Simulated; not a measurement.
# MnPtSe3: a trial structure relaxed, part 2 of 3

Aim: relax MnPtSe3 from this start, cubic perovskite type (Pm-3m, No. 221), and see where it ends.

DFT PBE, scalar-relativistic, plane waves, PAW. The steps go on from the part before.

**4. Full relaxation**

Contents of input.yaml:

```yaml
crystal:
  lattice:
    - [4.9710666972, 0.0, 0.0]
    - [0.0, 4.9710666972, 0.0]
    - [0.0, 0.0, 4.9710666972]
  atoms:
    - { symbol: Mn, position: [0.0, 0.0, 0.0], spin: 5.21 }
    - { symbol: Pt, position: [0.5, 0.5, 0.5], spin: -0.15 }
    - { symbol: Se, position: [0.0, 0.5, 0.5] }
    - { symbol: Se, position: [0.5, 0.0, 0.5] }
    - { symbol: Se, position: [0.5, 0.5, 0.0] }
basis:
  ecutwfc: 420
kpoints:
  mp_grid: { grid: [8, 8, 8] }
hamiltonian:
  xc: pbe
scf:
  occupations: { method: gaussian, width: 0.1 }
output:
  forces: true
  stress: true
  eigenvalues: true
  populations: true
magnetization:
  spin_polarized: true
relax:
  adjacent_minimum: "off"
  f_tol: 0.01
  max_steps: 80
  cell: { stress_tol: 0.05 }
```

Started as:

```
dft run input.yaml --threads 1 --pin off --max-ram 2560MiB --backend cpu --events-out ev --progress --plain --runs-dir out
```

Output:

```text
Warning: where an SCF of this run starts from atoms to list the orders of its open shells, Mn (site 0, from 0) starts with 5.00 μB on its 3d shell, in the place of the 5.21 μB that the deck gives it: its open shells can hold no more by Hund's first rule. To start from spheres of the given moment, type scf.initial_density.shell_occupations: []
Warning: RAYON_NUM_THREADS=1 ignored (pool sized by the plan → 1); use --threads N
Engine: dft, aarch64-unknown-linux-gnu
Pseudopotentials: kind: paw
Pseudopotential: Mn, paw, valence charge 15, recommended cutoff 420 eV (normal), Mn.paw
Pseudopotential: Pt, paw, valence charge 18, recommended cutoff 420 eV (normal), Pt.paw
Pseudopotential: Se, paw, valence charge 16, recommended cutoff 420 eV (normal), Se.paw
Functional definition: PBE
  parameter kappa = 0.804
  parameter beta = 0.06672455060314922
  exchange = pbe_x(kappa = kappa, mu = beta*pi^2/3)
  correlation = pbe_c(beta = beta)
Crystal: 5 atoms, lattice volume = 122.843 Å³
Basis set: ecut = 420 eV, 2469 PW (Γ), exchange–correlation on 72×72×72 points (8 copies of the dense FFT grid, shifted against one another)
Bands: 52, of which v1, the nominal top of the filled ones, is band 41 counted from 1 (40 counted from 0)
Symmetry: 48 space group operations
Space group: Pm-3m (ITA 221), of the structure as read, at distance tolerance 5.0e-5 Å
Magnetic group: BNS 221.92 (UNI 1594), of the structure as read, at distance tolerance 5.0e-5 Å
k-points: 35 of 512
Non-local potential: Mn, projectors of the file, l = 0: 3, l = 1: 2, l = 2: 3, l = 3: 1
Non-local potential: Pt, projectors of the file, l = 0: 3, l = 1: 2, l = 2: 2, l = 3: 1
Non-local potential: Se, projectors of the file, l = 0: 2, l = 1: 2, l = 2: 3, l = 3: 1
PAW form: soft (Blöchl's): semilocal exchange-correlation on the pseudo side does not see the compensation charge
PAW one-centre angular grid: Mn, 590 points (default); XC on 64 Gauss nodes
PAW one-centre angular grid: Pt, 590 points (default); XC on 64 Gauss nodes
PAW one-centre angular grid: Se, 590 points (default); XC on 64 Gauss nodes
Initial density: superposition of atomic densities (chi_scale 0.1, normalization cell, long waves kept (reshape's long-wave potential 0.03 eV rms))
Starting moments: Σ|m| = 5.36 μB on 2 of 5 sites
Initial wavefunctions: pseudopotential atomic-orbital guess
Functional: x = pbe(κ = 0.804, μ = 0.2195149727645171), c = pbe(β = 0.06672455060314922)
SCF iter   1: F=—  HF=-32828.129980 eV  |F-HF|=—  |Δ(HF+E_count)|=         —  Δρ=7.42e-2 (↑4.78e-2 ↓7.42e-2)  dr2=2.70e1  dr2_m=2.86e-1  M=4.234 μB ∫|m|=4.455 μB  β_m=0.30  ethr=3.10e-3  ⟨swp⟩=6.5  Hψ=12400  notcnv=0  defer=10
Mixer restart at iter 1: flushing history
preconditioner: auto → Kerker (q_TF=auto, 2.545 Å⁻¹)  [metal: Δε(μ)=0.005 eV  Ē_g=8.407 eV  σ=0.100 eV  W_gap=0.03  n_scr=32 (ndim 8)  ℏωp=19.8 eV  f_vac=0.017  D(μ)=7.56/eV (n_scr^D=80)]
spin=Collinear: Kerker preconditioning applied to the charge; magnetization (m = ρ↑ − ρ↓) channel mixes plain (no charge-response kernel on spin).
SCF iter   2: F=—  HF=-32827.232470 eV  |F-HF|=—  |Δ(HF+E_count)|=   8.98e-1  Δρ=3.03e-2 (↑2.15e-2 ↓3.03e-2)  dr2=6.61e0  dr2_m=4.32e-2  M=4.544 μB ∫|m|=4.740 μB  β_m=0.39  ethr=3.10e-3  ⟨swp⟩=3.0  Hψ=7888  notcnv=0  defer=228
SCF iter   3: F=—  HF=-32826.422554 eV  |F-HF|=—  |Δ(HF+E_count)|=   8.10e-1  Δρ=9.92e-3 (↑8.98e-3 ↓9.92e-3)  dr2=8.68e-1  dr2_m=4.58e-3  M=4.670 μB ∫|m|=4.828 μB  β_m=0.50  ethr=3.10e-3  ⟨swp⟩=2.4  Hψ=5603  notcnv=0  defer=274
SCF iter   4: F=—  HF=-32826.247487 eV  |F-HF|=—  |Δ(HF+E_count)|=   1.75e-1  Δρ=6.56e-3 (↑4.60e-3 ↓6.56e-3)  dr2=9.20e-2  dr2_m=6.64e-3  M=4.713 μB ∫|m|=4.923 μB  β_m=0.75  ethr=1.07e-3  ⟨swp⟩=2.4  Hψ=5128  notcnv=0  defer=292
SCF iter   5: F=—  HF=-32826.368352 eV  |F-HF|=—  |Δ(HF+E_count)|=         —  Δρ=4.91e-3 (↑1.33e-3 ↓4.91e-3)  dr2=4.19e-2  dr2_m=6.56e-3  M=4.740 μB ∫|m|=5.047 μB  β_m=0.75  ethr=1.14e-4  ⟨swp⟩=2.0  Hψ=7098  notcnv=0  defer=291
Mixer restart at iter 5: flushing history
SCF iter   6: F=—  HF=-32826.380732 eV  |F-HF|=—  |Δ(HF+E_count)|=   1.24e-2  Δρ=2.30e-3 (↑2.30e-3 ↓1.13e-3)  dr2=4.66e-3  dr2_m=2.37e-3  M=4.727 μB ∫|m|=5.069 μB  β_m=0.81  ethr=5.17e-5  ⟨swp⟩=2.0  Hψ=6155  notcnv=0  defer=291
SCF iter   7: F=—  HF=-32826.378820 eV  |F-HF|=—  |Δ(HF+E_count)|=   1.91e-3  Δρ=1.10e-3 (↑7.74e-4 ↓1.10e-3)  dr2=6.25e-3  dr2_m=9.90e-5  M=4.717 μB ∫|m|=5.100 μB  β_m=0.78  ethr=5.75e-6  ⟨swp⟩=2.0  Hψ=6854  notcnv=0  defer=291
SCF iter   8: F=—  HF=-32826.377610 eV  |F-HF|=—  |Δ(HF+E_count)|=   1.21e-3  Δρ=4.67e-4 (↑2.73e-4 ↓4.67e-4)  dr2=3.38e-4  dr2_m=5.69e-5  M=4.703 μB ∫|m|=5.107 μB  β_m=0.89  ethr=5.75e-6  ⟨swp⟩=2.0  Hψ=5840  notcnv=0  defer=291
SCF iter   9: F=—  HF=-32826.377963 eV  |F-HF|=—  |Δ(HF+E_count)|=   3.53e-4  Δρ=1.01e-4 (↑9.92e-5 ↓1.01e-4)  dr2=6.21e-5  dr2_m=3.38e-6  M=4.697 μB ∫|m|=5.109 μB  β_m=0.94  ethr=4.17e-7  ⟨swp⟩=2.5  Hψ=6303  notcnv=0  defer=291
SCF iter  10: F=—  HF=-32826.377984 eV  |F-HF|=—  |Δ(HF+E_count)|=   2.06e-5  Δρ=6.15e-5 (↑5.54e-5 ↓6.15e-5)  dr2=1.77e-5  dr2_m=8.81e-7  M=4.692 μB ∫|m|=5.114 μB  β_m=0.82  ethr=7.66e-8  ⟨swp⟩=2.0  Hψ=6127  notcnv=0  defer=291
SCF iter  11: F=—  HF=-32826.377985 eV  |F-HF|=—  |Δ(HF+E_count)|=   1.23e-6  Δρ=2.16e-5 (↑2.16e-5 ↓1.91e-5)  dr2=1.52e-6  dr2_m=1.25e-7  M=4.690 μB ∫|m|=5.117 μB  β_m=0.91  ethr=2.18e-8  ⟨swp⟩=2.0  Hψ=6038  notcnv=0  defer=291
SCF iter  12: F=—  HF=-32826.377987 eV  |F-HF|=—  |Δ(HF+E_count)|=   1.52e-6  Δρ=6.90e-6 (↑6.90e-6 ↓5.89e-6)  dr2=2.11e-7  dr2_m=4.49e-9  M=4.688 μB ∫|m|=5.119 μB  β_m=0.96  ethr=1.87e-9  ⟨swp⟩=2.0  Hψ=5083  notcnv=0  defer=291
SCF iter  13: F=—  HF=-32826.377987 eV  |F-HF|=—  |Δ(HF+E_count)|=   9.84e-8  Δρ=1.73e-6 (↑1.73e-6 ↓1.64e-6)  dr2=1.84e-8  dr2_m=4.32e-10  M=4.688 μB ∫|m|=5.119 μB  β_m=0.98  ethr=2.60e-10  ⟨swp⟩=2.0  Hψ=4414  notcnv=0  defer=291
SCF iter  14: F=-32826.377987 eV  HF=-32826.377987 eV  |F-HF|=1.24e-10  |Δ(HF+E_count)|=   9.07e-9  Δρ=6.35e-7 (↑3.39e-7 ↓6.35e-7)  dr2=1.05e-9  dr2_m=8.32e-11  M=4.688 μB ∫|m|=5.119 μB  ethr=2.28e-11  ⟨swp⟩=8.4  Hψ=13311  notcnv=0
SCF 1 converged in 14 iterations: F = -32826.377987 eV  dr2 = 1.05e-9
relax step   1: F+E_penalty+E_count = -32826.37798661 eV  Δ(F+E_penalty+E_count) = +0.000e0 eV  max|allowed force component| = 1.110e-28 eV/Å  Δτ_max = 0.0000 Å  P = +0.080 GPa  Ω = 122.843 Å³  (14 SCF iters, dr2 threshold 1.00e-7 eV, accepted)
Crystal: 5 atoms, lattice volume = 123.010 Å³
Initial density: handed on by an earlier stage of this run
Starting moments: Σ|m| = 5.36 μB on 2 of 5 sites; this step starts from the density that it was given
Initial wavefunctions: those handed on with the density
iter 1 solved again at ethr=4.72e-8 eV; its pass at ethr=3.10e-3 eV (dr2=3.82e-5 eV) is discarded
SCF iter   1: F=—  HF=-32826.377996 eV  |F-HF|=—  |Δ(HF+E_count)|=         —  Δρ=8.28e-5 (↑4.19e-5 ↓8.28e-5)  dr2=4.16e-5  dr2_m=1.20e-6  M=4.687 μB ∫|m|=5.121 μB  β_m=0.65  ethr=4.72e-8  ⟨swp⟩=2.4  Hψ=14402  notcnv=0
preconditioner: auto → Kerker (q_TF=auto, 2.049 Å⁻¹)  [metal: Δε(μ)=0.016 eV  Ē_g=8.615 eV  σ=0.100 eV  W_gap=0.09  n_scr=18 (ndim 8)  ℏωp=19.8 eV  f_vac=0.016  D(μ)=4.60/eV (n_scr^D=32)]
spin=Collinear: Kerker preconditioning applied to the charge; magnetization (m = ρ↑ − ρ↓) channel mixes plain (no charge-response kernel on spin).
SCF iter   2: F=—  HF=-32826.377994 eV  |F-HF|=—  |Δ(HF+E_count)|=   2.16e-6  Δρ=4.69e-5 (↑4.69e-5 ↓3.24e-5)  dr2=6.68e-6  dr2_m=9.05e-7  M=4.687 μB ∫|m|=5.121 μB  β_m=0.55  ethr=4.72e-8  ⟨swp⟩=2.0  Hψ=4823  notcnv=0
SCF iter   3: F=—  HF=-32826.377992 eV  |F-HF|=—  |Δ(HF+E_count)|=   2.32e-6  Δρ=1.40e-5 (↑1.08e-5 ↓1.40e-5)  dr2=1.70e-6  dr2_m=3.44e-8  M=4.687 μB ∫|m|=5.122 μB  β_m=0.61  ethr=8.24e-9  ⟨swp⟩=2.0  Hψ=5208  notcnv=0
SCF iter   4: F=—  HF=-32826.377992 eV  |F-HF|=—  |Δ(HF+E_count)|=   1.72e-7  Δρ=9.05e-6 (↑6.79e-6 ↓9.05e-6)  dr2=2.80e-7  dr2_m=4.53e-9  M=4.687 μB ∫|m|=5.122 μB  β_m=0.77  ethr=2.10e-9  ⟨swp⟩=1.6  Hψ=4092  notcnv=0
SCF iter   5: F=—  HF=-32826.377993 eV  |F-HF|=—  |Δ(HF+E_count)|=   9.40e-7  Δρ=4.96e-6 (↑3.74e-6 ↓4.96e-6)  dr2=1.17e-7  dr2_m=6.02e-9  M=4.687 μB ∫|m|=5.122 μB  β_m=0.89  ethr=3.46e-10  ⟨swp⟩=2.0  Hψ=5719  notcnv=0
SCF iter   6: F=—  HF=-32826.377993 eV  |F-HF|=—  |Δ(HF+E_count)|=   2.87e-7  Δρ=1.18e-6 (↑9.92e-7 ↓1.18e-6)  dr2=6.31e-9  dr2_m=7.39e-10  M=4.687 μB ∫|m|=5.122 μB  β_m=0.91  ethr=1.44e-10  ⟨swp⟩=2.0  Hψ=6357  notcnv=0
SCF iter   7: F=-32826.377993 eV  HF=-32826.377993 eV  |F-HF|=1.72e-9  |Δ(HF+E_count)|=   7.74e-9  Δρ=5.86e-7 (↑3.95e-7 ↓5.86e-7)  dr2=1.48e-9  dr2_m=1.13e-10  M=4.687 μB ∫|m|=5.122 μB  ethr=7.79e-12  ⟨swp⟩=2.0  Hψ=11598  notcnv=0
SCF 2 converged in 7 iterations: F = -32826.377993 eV  dr2 = 1.48e-9
relax step   2: F+E_penalty+E_count = -32826.37799327 eV  Δ(F+E_penalty+E_count) = -6.662e-6 eV  max|allowed force component| = 6.613e-30 eV/Å  Δτ_max = 0.0000 Å  P = -0.014 GPa  Ω = 123.010 Å³  energy of the carried Pulay correction = -2.805e-5 eV  (7 SCF iters, dr2 threshold 1.61e-8 eV, accepted)
Initial wavefunctions: pseudopotential atomic-orbital guess (no wavefunctions were taken with the density)
iter 1 solved again at ethr=3.33e-7 eV; its pass at ethr=3.10e-3 eV (dr2=2.70e-4 eV) is discarded
SCF iter   1: F=—  HF=-32826.378023 eV  |F-HF|=—  |Δ(HF+E_count)|=         —  Δρ=1.32e-6 (↑9.33e-7 ↓1.32e-6)  dr2=3.35e-9  dr2_m=2.80e-10  M=4.687 μB ∫|m|=5.122 μB  β_m=0.65  ethr=3.33e-7  ⟨swp⟩=3.0  Hψ=21172  notcnv=0
eigensolver tolerance schedule: the retry pair's looser diagonalisation over-reported the residual by 80479.44 of it (diagonalisation noise at an unbounded share of the residual, at the tolerance the schedule requests for it); recorded, not acted on — ethr = c·dr2/N_el stays at c = 1.0e-1
preconditioner: auto → Kerker (q_TF=auto, 2.049 Å⁻¹)  [metal: Δε(μ)=0.017 eV  Ē_g=8.614 eV  σ=0.100 eV  W_gap=0.10  n_scr=18 (ndim 8)  ℏωp=19.8 eV  f_vac=0.016  D(μ)=4.60/eV (n_scr^D=32)]
spin=Collinear: Kerker preconditioning applied to the charge; magnetization (m = ρ↑ − ρ↓) channel mixes plain (no charge-response kernel on spin).
SCF iter   2: F=—  HF=-32826.378022 eV  |F-HF|=—  |Δ(HF+E_count)|=   9.39e-7  Δρ=5.68e-7 (↑5.49e-7 ↓5.68e-7)  dr2=5.33e-10  dr2_m=1.03e-10  M=4.687 μB ∫|m|=5.122 μB  β_m=0.56  ethr=4.14e-12  ⟨swp⟩=3.1  Hψ=9327  notcnv=0
SCF iter   3: F=—  HF=-32826.378022 eV  |F-HF|=—  |Δ(HF+E_count)|=  2.69e-10  Δρ=3.06e-7 (↑2.53e-7 ↓3.06e-7)  dr2=1.02e-10  dr2_m=3.21e-11  M=4.687 μB ∫|m|=5.122 μB  β_m=0.70  ethr=1.00e-12  ⟨swp⟩=1.6  Hψ=4032  notcnv=0
SCF iter   4: F=—  HF=-32826.378022 eV  |F-HF|=—  |Δ(HF+E_count)|=  3.49e-10  Δρ=2.10e-7 (↑2.10e-7 ↓1.46e-7)  dr2=5.62e-11  dr2_m=2.06e-11  M=4.687 μB ∫|m|=5.122 μB  β_m=0.75  ethr=1.00e-12  ⟨swp⟩=1.6  Hψ=3843  notcnv=0
SCF iter   5: F=—  HF=-32826.378022 eV  |F-HF|=—  |Δ(HF+E_count)|=  1.53e-10  Δρ=1.19e-7 (↑9.37e-8 ↓1.19e-7)  dr2=4.08e-11  dr2_m=7.42e-12  M=4.687 μB ∫|m|=5.122 μB  β_m=0.88  ethr=1.00e-12  ⟨swp⟩=1.0  Hψ=3641  notcnv=0
SCF iter   6: F=-32826.378022 eV  HF=-32826.378022 eV  |F-HF|=0.00e0  |Δ(HF+E_count)|=  4.37e-11  Δρ=9.10e-8 (↑9.10e-8 ↓4.65e-8)  dr2=1.41e-11  dr2_m=1.09e-12  M=4.687 μB ∫|m|=5.122 μB  ethr=1.00e-12  ⟨swp⟩=3.0  Hψ=11925  notcnv=0
SCF 3 converged in 6 iterations: F = -32826.378022 eV  dr2 = 1.41e-11
relax step   3: F+E_penalty+E_count = -32826.37802203 eV  Δ(F+E_penalty+E_count) = -2.876e-5 eV  max|allowed force component| = 5.049e-30 eV/Å  Δτ_max = 0.0000 Å  P = -0.014 GPa  Ω = 123.010 Å³  stress off target by 1.36e-2 GPa  SCF on the basis re-selected at this cell (its energy is not comparable with the rows above)  (6 SCF iters)
basis re-selected at this cell: Δ(F+E_penalty+E_count) = -2.876e-5 eV, ΔP = -0.000 GPa vs the last step (what re-selecting the basis moved, of the pressure what is left beyond the Pulay correction that the steps carried, after the strain that the cell walked since its last selection, with what the two solves' SCF thresholds leave and, on support functions, any second-order correction that the steps lacked; it is no measure of the basis error at this ecutwfc). This SCF's stress stands 1.36e-2 GPa from its target on what of the cell is left free (relax.cell.stress_tol is 5.00e-2 GPa) and its largest allowed force component is 5.05e-30 eV/Å (relax.f_tol is 1.00e-2 eV/Å): within both
SCF converged after 6 iterations
Magnetization: 4.6866 μB (42.8433 up, 38.1567 down)
Absolute magnetization: 5.1158 μB (∫|ρ↑−ρ↓|, with the PAW one-centre terms)
Spin contamination: 0.3678 ħ² per cell (⟨S²⟩ above its minimum at these occupations)
Per-site moments (μB) at R_I (Å): [(4.782308721267561, 1.4506260838585696), (-0.03852565517741925, 1.0257475408624799), (-0.03419330312971158, 1.0257475408624799), (-0.03419330312971194, 1.0257475408624799), (-0.034193303129710965, 1.0257475408624799)]
Free energy (F): -32826.378022 eV
Harris-Foulkes:  -32826.378022 eV  (|F-HF|=0.00e0)
Internal energy: -32826.354999 eV  (E = F + TS)
E sigma→0 (E₀):  -32826.366511 eV
Entropy (-TS):   -0.023023 eV (-4.605 meV/atom)
Fermi energy:    8.897520 eV
--- Per-component energies (eV) ---
  E_band       = -1834.023897
  E_kinetic    = 1287.551444
  E_local      = -12527.705657  (includes V_loc(G=0)·N_el)
  E_nonlocal   = -1327.851170
  E_hartree    = 5708.332736
  E_xc         = -680.319188
  E_vxc        = -732.407168  (∫ρ·V_xc dr)
  E_paw        = -16500.161268  (= ΣΔE_a)
  E_vpaw       = 49.725015  (= ΣTr[D̂ρ^β])
  E_aug_tail   = -0.001694  (compensation charges beyond the density's cutoff)
  E_ewald      = -8786.200202
  E_smearing   = -0.023023  (= −TS)
  E_closure    = -0.000000  (closes the sum)
  Σ components = -32826.378022   (vs F -32826.378022, Δ=0.00e0)
--- Forces (eV/Å), atoms counted from 1 ---
  atom   1  Mn    -0.00000000     0.00000000    -0.00000000
  atom   2  Pt     0.00000000    -0.00000000     0.00000000
  atom   3  Se     0.00000000    -0.00000000    -0.00000000
  atom   4  Se    -0.00000000     0.00000000     0.00000000
  atom   5  Se     0.00000000    -0.00000000     0.00000000
  max |Σ_I F_I| component: 6.31e-30 eV/Å
--- Stress (GPa, compression-positive) ---
       -0.013647      -0.000000      -0.000000
       -0.000000      -0.013647       0.000000
       -0.000000       0.000000      -0.013647
  P = ⅓ Tr σ = -0.0136 GPa (-0.136 kbar)
--- Band table (eV; the first three rows and the last of 70) ---
  k-point 0 ↑: bands = ["-89.5602", "-73.4469", "-43.8391", "-43.8391", "-43.8391", "-42.1946", "-42.1946", "-42.1946", "-38.7414", "-38.7406", "-38.7406", "-38.6916", "-38.6916", "-38.6916", "-38.6889", "-38.6889", "-38.6889", "-38.5675", "-38.5675", "-38.5675", "-38.5674", "-38.5674", "-38.5662", "-5.0282", "-3.4599", "-3.4599", "4.7034", "4.7034", "4.7034", "5.4504", "5.4504", "5.4504", "5.5384", "5.5384", "5.7703", "5.7703", "5.7703", "6.8355", "6.8355", "7.7976", "7.9918", "7.9918", "7.9918", "8.4436", "8.4436", "8.4436", "10.8822", "14.7686", "14.7686", "15.5592", "15.5592", "15.5592"]
  k-point 1 ↑: bands = ["-89.5602", "-73.4469", "-43.8395", "-43.8391", "-43.8391", "-42.1946", "-42.1946", "-42.1946", "-38.7413", "-38.7406", "-38.7401", "-38.6916", "-38.6915", "-38.6915", "-38.6890", "-38.6890", "-38.6889", "-38.5675", "-38.5675", "-38.5675", "-38.5674", "-38.5673", "-38.5662", "-4.9722", "-3.4723", "-3.4562", "4.2656", "4.7007", "4.7007", "5.3830", "5.3830", "5.4628", "5.5138", "5.5535", "5.7588", "5.7863", "5.7863", "6.6915", "6.8334", "7.9512", "8.0467", "8.0845", "8.0845", "8.4637", "8.4637", "8.5023", "11.5408", "14.3808", "15.0471", "15.1546", "15.1546", "15.8070"]
  k-point 2 ↑: bands = ["-89.5602", "-73.4469", "-43.8405", "-43.8391", "-43.8391", "-42.1946", "-42.1946", "-42.1946", "-38.7412", "-38.7406", "-38.7385", "-38.6916", "-38.6912", "-38.6912", "-38.6893", "-38.6893", "-38.6889", "-38.5675", "-38.5675", "-38.5675", "-38.5674", "-38.5672", "-38.5663", "-4.8239", "-3.5126", "-3.4471", "3.5134", "4.7057", "4.7057", "5.2119", "5.2119", "5.4534", "5.4979", "5.5784", "5.7261", "5.8401", "5.8401", "6.1630", "6.8287", "7.8632", "8.2850", "8.2850", "8.4329", "8.5181", "8.5181", "9.0542", "13.0140", "13.5641", "14.5769", "14.5769", "15.8119", "16.4703"]
  k-point 34 ↓: bands = ["-89.5834", "-68.5847", "-43.8702", "-43.8702", "-43.8702", "-38.7394", "-38.7394", "-38.7394", "-38.6946", "-38.6946", "-38.6946", "-38.6944", "-38.6944", "-38.6944", "-38.5762", "-38.5756", "-38.5756", "-38.5753", "-38.5753", "-38.5753", "-37.4169", "-37.4169", "-37.4169", "-3.5560", "-3.5560", "-3.5560", "1.5575", "3.0894", "3.0894", "3.7792", "3.7792", "3.7792", "7.8687", "7.8687", "7.8687", "9.3458", "9.3929", "9.3929", "9.3929", "9.8109", "9.8109", "9.8109", "9.9344", "9.9344", "13.4663", "13.4663", "15.0082", "15.0082", "15.0082", "16.8960", "16.8960", "16.8960"]
--- Relaxed structure (2 steps of the walk, 2 accepted, 1 SCFs on fresh bases) ---
  F+E_penalty+E_count = -32826.37802203 eV   max|allowed force component| = 5.049e-30 eV/Å   (the final SCF, on the basis selected at the relaxed cell)
  cell:  # Å, volume = 123.0098 Å³
    - [4.973321410242327, 1.6049416203226965e-35, 1.6049416203226965e-35]
    - [1.6049416203226965e-35, 4.973321410242327, 0.0]
    - [1.6049416203226965e-35, 0.0, 4.973321410242327]
  atoms:
    - { symbol: Mn, position: [-1.8160682936320606e-37, 2.1124405498845153e-38, 1.2989932933618212e-37] }
    - { symbol: Pt, position: [0.5, 0.5, 0.5] }
    - { symbol: Se, position: [3.733029270243679e-37, 0.5, 0.5] }
    - { symbol: Se, position: [0.5, -2.6169039647823184e-38, 0.5] }
    - { symbol: Se, position: [0.5, 0.5, -3.4051280505601127e-38] }
--- Löwdin populations: 5 sites ---
  site symbol       q [e]    m [muB]
     0     Mn     13.9923     4.8805
     1     Pt     17.5239    -0.0358
     2     Se     16.3912    -0.0630
     3     Se     16.3912    -0.0630
     4     Se     16.3912    -0.0630
  spilling = 0.003831 (of n_electrons = 81.000000)
```

Wall time 1.7 min (1 thread of Arm Neoverse V1, shared host); peak memory 0.64 GiB.

Relaxation path:

| step | energy from step 1 (eV/cell) | largest force component (eV/Å) | pressure (GPa) | volume (Å³) |
| --- | --- | --- | --- | --- |
| 1 | 0.0000 | 0.0000 | 0.08 | 122.84 |
| 2 | 0.0000 | 0.0000 | -0.01 | 123.01 |
| 3 | 0.0000 | 0.0000 | -0.01 | 123.01 |

Step 1 is the start. Step 3 repeats the geometry before it on a plane-wave basis chosen anew for that cell, so its energy need not be comparable with the rows above.

|  | before | after | change |
| --- | --- | --- | --- |
| a (Å) | 4.971 | 4.973 | 0.0 % |
| b (Å) | 4.971 | 4.973 | 0.0 % |
| c (Å) | 4.971 | 4.973 | 0.0 % |
| volume (Å³/atom) | 24.57 | 24.60 | +0.1 % |
| shortest distance (Å) | 2.486 | 2.487 | 0.0 % |
| space group (0.01 Å) | Pm-3m | Pm-3m | same |

The run keeps the 48 symmetry operations of the start, so it could not have lowered the symmetry.

Per atom:

```tsv
atom	moment in the atom's sphere (μB)	Löwdin electrons
Mn1	4.78	13.99
Pt2	-0.04	17.52
Se3	-0.03	16.39
Se4	-0.03	16.39
Se5	-0.03	16.39
```

The Löwdin counts miss 0.31 of the 81 electrons, which the atomic orbitals do not span, so they are no charges.

(Continued in part 3 of 3.)
